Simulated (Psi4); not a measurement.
**MP2/def2-SVPD (core potential) run of C2H3In (SMILES C#[C][InH2])**

What is the vertical electron affinity of C2H3In at MP2/def2-SVPD (core potential)? 

The results are computed with Psi4 1.11.

2 further runs of the same task are left out: 2 set aside as unsound or not needed.

## 1. The molecule

C2H3In has 6 atoms, charge 0, and is taken as a singlet. As SMILES, `C#[C][InH2]`. Geometry: relaxed at PBE0-D4/def2-TZVP.

Bond lengths: C1–C2 1.210 Å, C2–In3 2.097 Å, C1–H4 1.067 Å, In3–H5 1.713 Å, In3–H6 1.713 Å. Angles: C1–C2–In3 180.0°, C2–C1–H4 180.0°, C2–In3–H5 117.0°, C2–In3–H6 117.0°, H5–In3–H6 126.0°.

## 2. A single-point energy at MP2/def2-SVPD (core potential)

job.json reads:

```json
{
  "schema_name": "qcschema_input",
  "schema_version": 1,
  "molecule": {
    "schema_name": "qcschema_molecule",
    "schema_version": 2,
    "symbols": ["C", "C", "In", "H", "H", "H"],
    "geometry": [-0.35262289, -3.64339197, 0.02853486, -0.13303672, -1.36702788, 0.01114938, 0.24925488, 2.57739746, -0.0200311, -0.54613085, -5.64952522, 0.04403062, 1.27273054, 3.93346493, -2.77562973, -0.49019496, 4.14889371, 2.71175699],
    "molecular_charge": 0,
    "molecular_multiplicity": 1,
    "fix_symmetry": "c1",
    "fix_com": true,
    "fix_orientation": true
  },
  "driver": "energy",
  "model": {
    "method": "mp2",
    "basis": "def2-SVPD"
  },
  "keywords": {
    "puream": true,
    "e_convergence": 1e-09,
    "d_convergence": 1e-08,
    "scf_type": "pk",
    "num_frozen_docc": 6,
    "mp2_type": "conv"
  }
}
```

Started as:

```
$ psi4 --qcschema job.json -n 1 --memory 1600MB
```

stdout:

```text
[...]
    !!!  WARNING: ECP capability is in beta. Please check occupations closely.  !!!
[...]
  Running in c1 symmetry.
[...]
  Nuclear repulsion =   91.358346432264852
[...]
  Multiplicity = 1
[...]
  Nalpha       = 18
  Nbeta        = 18
[...]
    Number of basis functions: 96
[...]
   @RHF iter   1:  -266.42672482368363   -1.57673e+00   4.63272e-03 DIIS/ADIIS
[...]
   @RHF iter  11:  -266.53847451907166   -6.70752e-11   9.56211e-09 DIIS
[...]
    Orbital Energies [Eh]
    ---------------------
    Doubly Occupied:
       1A    -11.234170     2A    -11.216908     3A     -5.398252
       4A     -3.659637     5A     -3.651088     6A     -3.649728
       7A     -1.050824     8A     -1.041406     9A     -1.040942
      10A     -1.038681    11A     -1.036126    12A     -0.991854
      13A     -0.719879    14A     -0.596200    15A     -0.461011
      16A     -0.429393    17A     -0.395169    18A     -0.384315
[...]
  @RHF Final Energy:  -266.53847451907166
   => Energetics <=
    Nuclear Repulsion Energy =             91.3583464322648524
    One-Electron Energy =                -619.8024778596334272
    Two-Electron Energy =                 261.9056569082969190
    Total Energy =                       -266.5384745190716558
[...]
 Multipole Moments:
 ------------------------------------------------------------------------------------
     Multipole            Electronic (a.u.)      Nuclear  (a.u.)        Total (a.u.)
 ------------------------------------------------------------------------------------
 L = 1.  Multiply by 2.5417464519 to convert [e a0] to [Debye]
 Dipole X            :         -2.5478977            2.5567996            0.0089019
 Dipole Y            :        -26.4051051           26.4956610            0.0905558
 Dipole Z            :          0.2018334           -0.2023898           -0.0005563
 Magnitude           :                                                    0.0909940
[...]
	SCS-MP2 Total Energy (a.u.)        :  -266.89447127835564
	SOS-MP2 Total Energy (a.u.)        :  -266.86573125688909
	SCSN-MP2 Total Energy (a.u.)       :  -266.69022183241498
[...]
	SOS-PI-MP2 Total Energy (a.u.)     :  -266.92027404652532
[...]
	MP2 Total Energy (a.u.)            :  -266.89740853165250
[...]
```

The result, in JSON:

```text
{
 "driver": "energy",
 "model": {
  "method": "mp2",
  "basis": "def2-SVPD"
 },
 "success": true,
 "return_result": -266.8974085316525,
 "properties": {
  "calcinfo_nbasis": 96,
  "calcinfo_nmo": 96,
  "calcinfo_nalpha": 18,
  "calcinfo_nbeta": 18,
  "calcinfo_natom": 6,
  "nuclear_repulsion_energy": 91.35834643226485,
  "return_energy": -266.8974085316525,
  "scf_one_electron_energy": -619.8024778596334,
  "scf_two_electron_energy": 261.9056569082969,
  "scf_dipole_moment": [0.008901862454070653, 0.09055584324877941, -0.0005563303680510279],
  "scf_total_energy": -266.53847451907166,
  "scf_iterations": 11,
  "mp2_same_spin_correlation_energy": -0.08622006439963699,
  "mp2_opposite_spin_correlation_energy": -0.2727139481812007,
  "mp2_singles_energy": 0.0,
  "mp2_doubles_energy": -0.35893401258083774,
  "mp2_correlation_energy": -0.35893401258084623,
  "mp2_total_energy": -266.8974085316525
 }
}
```

Wall time 7.5 s (1 thread of Intel Xeon Platinum 8259CL at 2.50GHz (Skylake/Cascade Lake), shared host); peak memory 0.55 GiB.

## 3. The doublet anion, same level

c2h3in.xyz reads:

```xyz
6
C2H3In
C     -0.186600    -1.928000     0.015100
C     -0.070400    -0.723400     0.005900
In     0.131900     1.363900    -0.010600
H     -0.289000    -2.989600     0.023300
H      0.673500     2.081500    -1.468800
H     -0.259400     2.195500     1.435000
```

c2h3in_ase.py reads:

```python
import numpy as np
from ase.calculators.psi4 import Psi4
from ase.io import read

mol = read('c2h3in.xyz')
calc = Psi4(atoms=mol, method='mp2', basis='def2-SVPD', memory='1600MB', num_threads=1, charge=-1, multiplicity=2, label='psi4-calc', reference='uhf')
calc.psi4.set_options({'puream': True, 'e_convergence': 1e-09, 'd_convergence': 1e-08, 'scf_type': 'pk', 'num_frozen_docc': 6, 'mp2_type': 'conv', 'maxiter': 200})
mol.calc = calc

print(f'energy: {mol.get_potential_energy():.6f} eV')
```

Started as:

```
$ python c2h3in_ase.py
```

psi4-calc.dat:

```text
[...]
    !!!  WARNING: ECP capability is in beta. Please check occupations closely.  !!!
[...]
  Running in c1 symmetry.
[...]
  Nuclear repulsion =   91.358346393140707
[...]
  Multiplicity = 2
[...]
  Nalpha       = 19
  Nbeta        = 18
[...]
    Number of basis functions: 96
[...]
   @UHF iter   1:  -266.30715320999946   -1.45781e+00   5.68086e-03 DIIS/ADIIS
[...]
   @UHF iter  20:  -266.53067876137868   -7.33280e-12   6.52099e-09 DIIS
[...]
   @S^2 Observed:                8.057611434E-01
[...]
    Orbital Energies [Eh]
    ---------------------
    Alpha Occupied:
       1A    -11.060079     2A    -11.050572     3A     -5.175432
       4A     -3.432763     5A     -3.429843     6A     -3.428351
       7A     -0.841656     8A     -0.818160     9A     -0.817793
      10A     -0.815587    11A     -0.814495    12A     -0.813592
      13A     -0.560874    14A     -0.413541    15A     -0.265994
      16A     -0.243236    17A     -0.241072    18A     -0.205120
      19A     -0.007617
    Alpha Virtual:
      20A      0.176500    21A      0.224429    22A      0.233929
      23A      0.238997    24A      0.253676    25A      0.267900
[...]
  @UHF Final Energy:  -266.53067876137868
   => Energetics <=
    Nuclear Repulsion Energy =             91.3583463931407067
    One-Electron Energy =                -626.9378739987533891
    Two-Electron Energy =                 269.0488488442340440
    Total Energy =                       -266.5306787613786810
  UHF NO Occupations:
  HONO-2 :   17  A 1.9936009
  HONO-1 :   18  A 1.9868737
[...]
 Multipole Moments:
 ------------------------------------------------------------------------------------
     Multipole            Electronic (a.u.)      Nuclear  (a.u.)        Total (a.u.)
 ------------------------------------------------------------------------------------
 L = 1.  Multiply by 2.5417464519 to convert [e a0] to [Debye]
 Dipole X            :          3.2589588           -3.2900290           -0.0310702
 Dipole Y            :         33.6722209          -33.9949526           -0.3227317
 Dipole Z            :         -0.2629803            0.2657071            0.0027269
 Magnitude           :                                                    0.3242353
[...]
	SCS-MP2 Total Energy (a.u.)        :  -266.89389180270956
	SOS-MP2 Total Energy (a.u.)        :  -266.86273663260715
	SCSN-MP2 Total Energy (a.u.)       :  -266.69517805951938
[...]
	SOS-PI-MP2 Total Energy (a.u.)     :  -266.91807961114523
[...]
	MP2 Total Energy (a.u.)            :  -266.90085916437630
[...]
```

The script printed:

```text
energy: -7262.742309 eV
```

Wall time 10 s (1 thread of Intel Xeon Platinum 8259CL at 2.50GHz (Skylake/Cascade Lake), shared host); peak memory 0.55 GiB.

## 4. Outcome

At MP2/def2-SVPD (core potential), 6 core orbitals frozen:

```
                                                                 quantity          value
                                             singlet C2H3In: total energy  -266.89741 Eh
                      singlet C2H3In: HOMO energy (Hartree–Fock orbitals)      -10.46 eV
                      singlet C2H3In: LUMO energy (Hartree–Fock orbitals)        0.60 eV
                    singlet C2H3In: HOMO–LUMO gap (Hartree–Fock orbitals)       11.06 eV
              singlet C2H3In: correlation energy (6 core orbitals frozen)     -358.9 mEh
                                              doublet anion: total energy  -266.90086 Eh
doublet anion: HOMO energy (Hartree–Fock orbitals) (highest over α and β)       -0.21 eV
 doublet anion: LUMO energy (Hartree–Fock orbitals) (lowest over α and β)        4.80 eV
               doublet anion: correlation energy (6 core orbitals frozen)     -370.2 mEh
                         doublet anion: ⟨S²⟩ of the reference determinant          0.806
                        vertical electron affinity (to the doublet anion)       0.094 eV
```

At fixed nuclei the extra electron is bound by 0.09 eV (2.2 kcal/mol).
